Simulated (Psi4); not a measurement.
# UBHLYP/def2-SVP run of SiClOF2 (SMILES [O][Si](F)(F)Cl)

What is the vertical doublet–quartet gap of SiClOF2 at UBHLYP/def2-SVP? 

The calculation is run with Psi4 1.11.

8 further runs of the same task are left out: 7 that didn't finish, 1 set aside as unsound or not needed.

## Step 1: The structure to begin with

SiClOF2 has 5 atoms, charge 0, and is taken as a doublet. As SMILES, `[O][Si](F)(F)Cl`. The shape is that of a PBE0-D4/def2-TZVP optimisation.

Bond lengths: O1–Si2 1.641 Å, Si2–F3 1.569 Å, Si2–F4 1.569 Å, Si2–Cl5 2.005 Å. Angles: O1–Si2–F3 112.3°, O1–Si2–F4 112.3°, O1–Si2–Cl5 102.8°, F3–Si2–F4 106.3°, F3–Si2–Cl5 111.7°, F4–Si2–Cl5 111.7°.

## Step 2: A single-point energy at UBHLYP/def2-SVP

Input file job.in:

```
memory 2.2 GB

molecule molecule1 {
  0 2
  O
  Si 1 r2
  F 2 r3 1 a3
  F 2 r4 3 a4 1 d4
  Cl 2 r5 4 a5 3 d5

  r2 = 1.641182
  r3 = 1.569163
  a3 = 112.25019
  r4 = 1.568974
  a4 = 106.34931
  d4 = 123.1188
  r5 = 2.00531
  a5 = 111.69319
  d5 = -122.08272
  units angstrom
  symmetry c1
  no_reorient
  no_com
}

set basis def2-SVP
set reference uks
set puream true
set e_convergence 1e-09
set d_convergence 1e-08
set scf_type pk
set dft_radial_points 99
set dft_spherical_points 590
set maxiter 100

E, wfn = energy("bhhlyp", return_wfn=True)
```

Run with:

```sh
$ psi4 -i job.in -o job.out -n 1
```

job.out (excerpt; [...] marks lines left out):

```text
[...]
  Running in c1 symmetry.
[...]
  Nuclear repulsion =  309.297084517548797
[...]
  Multiplicity = 2
[...]
  Nalpha       = 29
  Nbeta        = 28
[...]
    Number of basis functions: 78
[...]
   @UKS iter   1: -1023.76136434958823   -2.34467e-01   1.07465e-02 ADIIS/DIIS
[...]
   @UKS iter  16: -1024.17596859412356   -1.29603e-11   9.92547e-09 DIIS
[...]
   @S^2 Observed:                7.532150074E-01
[...]
    Orbital Energies [Eh]
    ---------------------
    Alpha Occupied:
       1A   -102.805033     2A    -67.295646     3A    -25.341397
       4A    -25.341330     5A    -19.783910     6A     -9.921349
       7A     -7.577520     8A     -7.572771     9A     -7.571972
      10A     -5.760307    11A     -4.029228    12A     -4.029044
      13A     -4.028079    14A     -1.385763    15A     -1.362591
      16A     -1.172920    17A     -0.983683    18A     -0.689078
      19A     -0.627753    20A     -0.609266    21A     -0.601097
      22A     -0.568537    23A     -0.565709    24A     -0.550132
      25A     -0.532563    26A     -0.495638    27A     -0.477700
      28A     -0.429589    29A     -0.429383
    Alpha Virtual:
[...]
  @UKS Final Energy: -1024.17596859412356
   => Energetics <=
    Nuclear Repulsion Energy =            309.2970845175487966
    One-Electron Energy =               -2033.5640784776087457
    Two-Electron Energy =                 740.6391738191057357
    DFT Exchange-Correlation Energy =     -40.5481484531693184
    Empirical Dispersion Energy =           0.0000000000000000
    VV10 Nonlocal Energy =                  0.0000000000000000
    Total Energy =                      -1024.1759685941235603
[...]
 Multipole Moments:
 ------------------------------------------------------------------------------------
     Multipole            Electronic (a.u.)      Nuclear  (a.u.)        Total (a.u.)
 ------------------------------------------------------------------------------------
 L = 1.  Multiply by 2.5417464519 to convert [e a0] to [Debye]
 Dipole X            :         -0.3433543            0.4763844            0.1330301
 Dipole Y            :         -0.1990210            0.2766153            0.0775943
 Dipole Z            :          1.3757333           -1.2539002            0.1218331
 Magnitude           :                                                    0.1963700
[...]
```

Wall time 19 s (1 thread of AMD EPYC 7R43 (Zen 3), shared host); peak memory 0.75 GiB.

## Step 3: The quartet, same level

Input file clf2osi.xyz:

```xyz
5
ClF2OSi
O     -0.173100     0.048700     1.622400
Si     0.071000    -0.092200     0.005600
F     -0.374600    -1.493300    -0.542700
F      1.581700     0.074400    -0.383900
Cl    -1.055100     1.388700    -0.742800
```

Input file run.py:

```python
import numpy as np
from ase.calculators.psi4 import Psi4
from ase.io import read

mol = read('clf2osi.xyz')
calc = Psi4(atoms=mol, method='bhhlyp', basis='def2-SVP', memory='2200MB', num_threads=1, charge=0, multiplicity=4, label='calc', reference='uks')
calc.psi4.set_options({'puream': True, 'e_convergence': 1e-09, 'd_convergence': 1e-08, 'scf_type': 'pk', 'dft_radial_points': 99, 'dft_spherical_points': 590, 'maxiter': 100})
mol.calc = calc

print(f'energy: {mol.get_potential_energy():.6f} eV')
```

Run with:

```sh
$ python run.py
```

calc.dat (excerpt; [...] marks lines left out):

```text
[...]
  Running in c1 symmetry.
[...]
  Nuclear repulsion =  309.297036644550076
[...]
  Multiplicity = 4
[...]
  Nalpha       = 30
  Nbeta        = 27
[...]
    Number of basis functions: 78
[...]
   @UKS iter   1: -1023.14423130351020    3.82664e-01   1.28372e-02 ADIIS/DIIS
[...]
   @UKS iter  28: -1023.83599369632861   -1.58025e-11   3.51119e-09 DIIS
[...]
   @S^2 Observed:                3.763767572E+00
[...]
    Orbital Energies [Eh]
    ---------------------
    Alpha Occupied:
       1A   -102.876885     2A    -67.214579     3A    -25.294983
       4A    -25.294921     5A    -19.824456     6A     -9.995258
       7A     -7.660075     8A     -7.645803     9A     -7.640618
      10A     -5.694536    11A     -3.960145    12A     -3.958128
      13A     -3.957886    14A     -1.347187    15A     -1.324259
      16A     -1.214602    17A     -1.064783    18A     -0.677179
      19A     -0.613818    20A     -0.605836    21A     -0.590199
      22A     -0.573435    23A     -0.551505    24A     -0.535092
      25A     -0.525071    26A     -0.524992    27A     -0.505998
      28A     -0.505797    29A     -0.482456    30A     -0.076367
    Alpha Virtual:
[...]
  @UKS Final Energy: -1023.83599369632861
   => Energetics <=
    Nuclear Repulsion Energy =            309.2970366445500758
    One-Electron Energy =               -2033.5971588714103291
    Two-Electron Energy =                 741.0128433928539380
    DFT Exchange-Correlation Energy =     -40.5487148623221287
    Empirical Dispersion Energy =           0.0000000000000000
    VV10 Nonlocal Energy =                  0.0000000000000000
    Total Energy =                      -1023.8359936963286145
[...]
 Multipole Moments:
 ------------------------------------------------------------------------------------
     Multipole            Electronic (a.u.)      Nuclear  (a.u.)        Total (a.u.)
 ------------------------------------------------------------------------------------
 L = 1.  Multiply by 2.5417464519 to convert [e a0] to [Debye]
 Dipole X            :         -0.2083600           -0.5221094           -0.7304694
 Dipole Y            :          0.3786592            0.5355367            0.9141959
 Dipole Z            :         -1.1704810            1.1473129           -0.0231682
 Magnitude           :                                                    1.1704173
[...]
```

Standard output:

```text
energy: -27859.996450 eV
```

Wall time 27 s (1 thread of AMD EPYC 7R43 (Zen 3), shared host); peak memory 0.76 GiB.

## Step 4: What came out

At UBHLYP/def2-SVP:

| quantity | value |
| --- | --- |
| doublet: total energy | -1024.17597 Eh |
| doublet: dipole moment | 0.50 D |
| doublet: HOMO energy (highest over α and β) | -11.57 eV |
| doublet: LUMO energy (lowest over α and β) | -3.89 eV |
| doublet: ⟨S²⟩ | 0.753 |
| quartet: total energy | -1023.83599 Eh |
| quartet: dipole moment | 2.97 D |
| quartet: HOMO energy (highest over α and β) | -2.08 eV |
| quartet: ⟨S²⟩ | 3.764 |
| vertical energy of the quartet above the doublet | 9.251 eV |

At this shape the quartet lies 9.25 eV (213 kcal/mol) above the doublet.
